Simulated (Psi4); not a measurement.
# CBrCl3 (bromotrichloromethane) at HF/def2-SVP

What is the energy change on altering one bond length of CBrCl3 (bromotrichloromethane) at HF/def2-SVP? 

The results are computed with Psi4 1.11.

2 further runs of the same task are left out: 2 set aside as unsound or not needed. Runs told in other sessions of the task aren't counted.

## (1) The system as given

CBrCl3: 5 atoms, total charge 0, spin state singlet. SMILES: `ClC(Cl)(Cl)Br`. Geometry: relaxed at PBE0-D4/def2-TZVP.

Bond lengths: Cl1–C2 1.759 Å, C2–Cl3 1.759 Å, C2–Cl4 1.759 Å, C2–Br5 1.945 Å. Angles: Cl1–C2–Cl3 109.7°, Cl1–C2–Cl4 109.7°, Cl1–C2–Br5 109.3°, Cl3–C2–Cl4 109.7°, Cl3–C2–Br5 109.3°, Cl4–C2–Br5 109.3°.

## (2) Energy and forces at HF/def2-SVP

File job.json:

```json
{
 "schema_name": "qcschema_input",
 "schema_version": 1,
 "molecule": {
  "schema_name": "qcschema_molecule",
  "schema_version": 2,
  "symbols": ["Cl", "C", "Cl", "Cl", "Br"],
  "geometry": [0.35341658, -0.93497979, 3.19777565, -0.04643057, -0.05958306, 0.01606267, -3.20353932, 0.83773449, -0.51016936, 0.73376176, -2.61917931, -1.95607441, 2.16279155, 2.77604547, -0.74759455],
  "molecular_charge": 0,
  "molecular_multiplicity": 1,
  "fix_symmetry": "c1",
  "fix_com": true,
  "fix_orientation": true
 },
 "driver": "gradient",
 "model": {
  "method": "scf",
  "basis": "def2-SVP"
 },
 "keywords": {
  "reference": "rhf",
  "puream": true,
  "e_convergence": 1e-09,
  "d_convergence": 1e-08,
  "scf_type": "pk",
  "scf_properties": ["QUADRUPOLE", "DIPOLE", "LOWDIN_CHARGES"]
 }
}
```

The run is started by

```
$ psi4 --qcschema job.json -n 1 --memory 2200MB
```

stdout:

```text
[...]
  Running in c1 symmetry.
[...]
  Nuclear repulsion =  621.286900244032950
[...]
  Multiplicity = 1
[...]
  Nalpha       = 46
  Nbeta        = 46
[...]
    Number of basis functions: 100
[...]
   @RHF iter   1: -3987.60177370567044   -1.32934e+00   1.17339e-02 ADIIS/DIIS
[...]
   @RHF iter  11: -3987.94448092757693   -6.91216e-11   9.93457e-09 DIIS
[...]
    Orbital Energies [Eh]
    ---------------------
    Doubly Occupied:
       1A   -490.005142     2A   -104.832736     3A   -104.832735
       4A   -104.832682     5A    -65.173957     6A    -58.546107
       7A    -58.544098     8A    -58.544098     9A    -11.475836
      10A    -10.597063    11A    -10.597062    12A    -10.597040
      13A     -9.865944    14A     -8.072020    15A     -8.072019
      16A     -8.071997    17A     -8.067935    18A     -8.067925
      19A     -8.067925    20A     -8.067920    21A     -8.067919
      22A     -8.067913    23A     -7.483534    24A     -7.472686
      25A     -7.472686    26A     -3.226420    27A     -3.221570
      28A     -3.221570    29A     -3.209594    30A     -3.209594
      31A     -1.268653    32A     -1.127158    33A     -1.127156
      34A     -1.050706    35A     -0.817433    36A     -0.653299
[...]
  @RHF Final Energy: -3987.94448092757693
   => Energetics <=
    Nuclear Repulsion Energy =            621.2869002440329496
    One-Electron Energy =               -6777.0502097091703035
    Two-Electron Energy =                2167.8188285375604210
    Total Energy =                      -3987.9444809275769330
[...]
 Multipole Moments:
 ------------------------------------------------------------------------------------
     Multipole            Electronic (a.u.)      Nuclear  (a.u.)        Total (a.u.)
 ------------------------------------------------------------------------------------
 L = 1.  Multiply by 2.5417464519 to convert [e a0] to [Debye]
 Dipole X            :        -39.4097738           39.4409842            0.0312104
 Dipole Y            :        -50.5847984           50.6248747            0.0400763
 Dipole Z            :         13.6226104          -13.6333913           -0.0107809
 Magnitude           :                                                    0.0519271
 L = 2.  Multiply by 1.3450342976 to convert [e a0^2] to [Debye ang]
 Quadrupole XX       :       -394.6058663          349.4728441          -45.1330223
 Quadrupole XY       :       -125.7900576          126.2447597            0.4547021
[...]
  -Total Gradient:
     Atom            X                  Y                   Z
    ------   -----------------  -----------------  -----------------
       1       -0.000313857696     0.001065832071    -0.003403518459
       2       -0.002675211774    -0.003429595862     0.000926874834
       3        0.003452726308    -0.000808856374     0.000518363016
       4       -0.000715397765     0.002848733502     0.002047391044
       5        0.000251740727     0.000323887152    -0.000089110454
[...]
```

The result, in JSON:

```text
{
 "driver": "gradient",
 "model": {
  "method": "scf",
  "basis": "def2-SVP"
 },
 "success": true,
 "return_result": [-0.0003138576962138269, 0.001065832070932471, -0.003403518458786642, -0.0026752117744790298, -0.003429595861561885, 0.000926874834247372, 0.0034527263078580617, -0.0008088563736257381, 0.0005183630161855537, -0.0007153977647514353, 0.0028487335017181037, 0.0020473910437275727, 0.0002517407270953842, 0.0003238871524721826, -8.911045379934521e-05],
 "properties": {
  "calcinfo_nbasis": 100,
  "calcinfo_nmo": 100,
  "calcinfo_nalpha": 46,
  "calcinfo_nbeta": 46,
  "calcinfo_natom": 5,
  "nuclear_repulsion_energy": 621.286900244033,
  "return_energy": -3987.944480927577,
  "return_gradient": [-0.0003138576962138269, 0.001065832070932471, -0.003403518458786642, -0.0026752117744790298, -0.003429595861561885, 0.000926874834247372, 0.0034527263078580617, -0.0008088563736257381, 0.0005183630161855537, -0.0007153977647514353, 0.0028487335017181037, 0.0020473910437275727, 0.0002517407270953842, 0.0003238871524721826, -8.911045379934521e-05],
  "scf_one_electron_energy": -6777.05020970917,
  "scf_two_electron_energy": 2167.8188285375604,
  "scf_dipole_moment": [0.031210381720740088, 0.04007630681908836, -0.010780918210260282],
  "scf_total_energy": -3987.944480927577,
  "scf_total_gradient": [-0.0003138576962138269, 0.001065832070932471, -0.003403518458786642, -0.0026752117744790298, -0.003429595861561885, 0.000926874834247372, 0.0034527263078580617, -0.0008088563736257381, 0.0005183630161855537, -0.0007153977647514353, 0.0028487335017181037, 0.0020473910437275727, 0.0002517407270953842, 0.0003238871524721826, -8.911045379934521e-05],
  "scf_iterations": 11
 }
}
```

Run time: 11 s. Hardware: 1 thread of AMD EPYC 7R43 (Zen 3), shared host; peak memory 0.39 GiB.

## (3) The distorted shape

File calc.py:

```python
import psi4

psi4.set_memory(2200000000)
psi4.set_num_threads(1)
psi4.core.set_output_file('cbrcl3.out', False)

molecule = psi4.geometry("""
Cl     0.688194    -0.637214     1.775727
C      0.476604    -0.173974     0.092037
Cl    -1.695240     0.443310    -0.269970
Cl     0.889464    -1.528454    -0.951573
Br     1.645674     1.326576    -0.312073
symmetry c1
""")

options = {'puream': True, 'e_convergence': 1e-09, 'd_convergence': 1e-08, 'scf_type': 'pk'}
psi4.set_options(options)

E, wfn = psi4.gradient('scf/def2-SVP', return_wfn=True)
psi4.oeprop(wfn, 'MAYER_INDICES', 'WIBERG_LOWDIN_INDICES', 'QUADRUPOLE')
print('gradient / Eh bohr^-1')
print(E.np.round(6))
print(f'energy = {wfn.energy():.10f} Eh')
```

The run is started by

```
$ python calc.py
```

cbrcl3.out:

```text
[...]
  Running in c1 symmetry.
[...]
  Nuclear repulsion =  586.862808725791638
[...]
  Multiplicity = 1
[...]
  Nalpha       = 46
  Nbeta        = 46
[...]
    Number of basis functions: 100
[...]
   @RHF iter   1: -3987.49926613543857   -1.76139e+00   1.19088e-02 ADIIS/DIIS
[...]
   @RHF iter  13: -3987.89035897020131   -9.09495e-12   9.21567e-09 DIIS
[...]
    Orbital Energies [Eh]
    ---------------------
    Doubly Occupied:
       1A   -490.024169     2A   -104.854484     3A   -104.854448
       4A   -104.801147     5A    -65.192650     6A    -58.564871
       7A    -58.562778     8A    -58.562717     9A    -11.509387
      10A    -10.617654    11A    -10.617639    12A    -10.558352
      13A     -9.884385    14A     -8.092562    15A     -8.092547
      16A     -8.088501    17A     -8.088496    18A     -8.088409
      19A     -8.088401    20A     -8.032995    21A     -8.029587
      22A     -8.029583    23A     -7.502135    24A     -7.490989
      25A     -7.490750    26A     -3.245173    27A     -3.240302
      28A     -3.239976    29A     -3.227614    30A     -3.227608
      31A     -1.248399    32A     -1.139826    33A     -1.068653
      34A     -1.044525    35A     -0.823551    36A     -0.648809
[...]
  @RHF Final Energy: -3987.89035897020131
   => Energetics <=
    Nuclear Repulsion Energy =            586.8628087257916377
    One-Electron Energy =               -6707.7925519914006145
    Two-Electron Energy =                2133.0393842954081265
    Total Energy =                      -3987.8903589702013051
[...]
  -Total Gradient:
     Atom            X                  Y                   Z
    ------   -----------------  -----------------  -----------------
       1        0.015200351459    -0.006276531060     0.012822903191
       2        0.018401854363    -0.007583607641     0.003839910897
       3       -0.069569375792     0.020048584824    -0.011686288577
       4        0.016481921853    -0.011945914718    -0.004531002593
       5        0.019485248261     0.005757468697    -0.000445523003
[...]
 Multipole Moments:
 ------------------------------------------------------------------------------------
     Multipole            Electronic (a.u.)      Nuclear  (a.u.)        Total (a.u.)
 ------------------------------------------------------------------------------------
 L = 1.  Multiply by 2.5417464519 to convert [e a0] to [Debye]
 Dipole X            :          7.0881320           -6.2580608            0.8300713
 Dipole Y            :          7.0422362           -7.1841237           -0.1418875
 Dipole Z            :         -1.7782860            1.8859223            0.1076364
 Magnitude           :                                                    0.8489617
 L = 2.  Multiply by 1.3450342976 to convert [e a0^2] to [Debye ang]
 Quadrupole XX       :       -510.0417918          462.3818001          -47.6599917
 Quadrupole XY       :        -79.5019833           80.2474951            0.7455119
[...]
```

On the terminal:

```text
gradient / Eh bohr^-1
[[ 0.0152   -0.006277  0.012823]
 [ 0.018402 -0.007584  0.00384 ]
 [-0.069569  0.020049 -0.011686]
 [ 0.016482 -0.011946 -0.004531]
 [ 0.019485  0.005757 -0.000446]]
energy = -3987.8903589702 Eh
```

Run time: 11 s. Hardware: 1 thread of AMD EPYC 7R43 (Zen 3), shared host; peak memory 0.38 GiB.

## (4) Outcome

Level: HF/def2-SVP.

| quantity | value |
| --- | --- |
| first shape: total energy | -3987.94448 Eh |
| first shape: dipole moment | 0.13 D |
| first shape: HOMO energy | -11.71 eV |
| first shape: LUMO energy | 2.56 eV |
| first shape: HOMO–LUMO gap | 14.28 eV |
| first shape: largest force on an atom | 0.229 eV/Å |
| distorted shape: total energy | -3987.89036 Eh |
| distorted shape: dipole moment | 2.16 D |
| distorted shape: HOMO energy | -11.67 eV |
| distorted shape: LUMO energy | -0.12 eV |
| distorted shape: HOMO–LUMO gap | 11.55 eV |
| distorted shape: largest force on an atom | 3.771 eV/Å |
| energy change with the C2–Cl3 bond stretched from 1.759 to 2.287 Å | 1.473 eV |

**Reading.** With the C2–Cl3 bond stretched from 1.759 to 2.287 Å the energy rises by 1.47 eV (142 kJ/mol). The first shape isn't relaxed at this level, so the change isn't measured from a minimum.
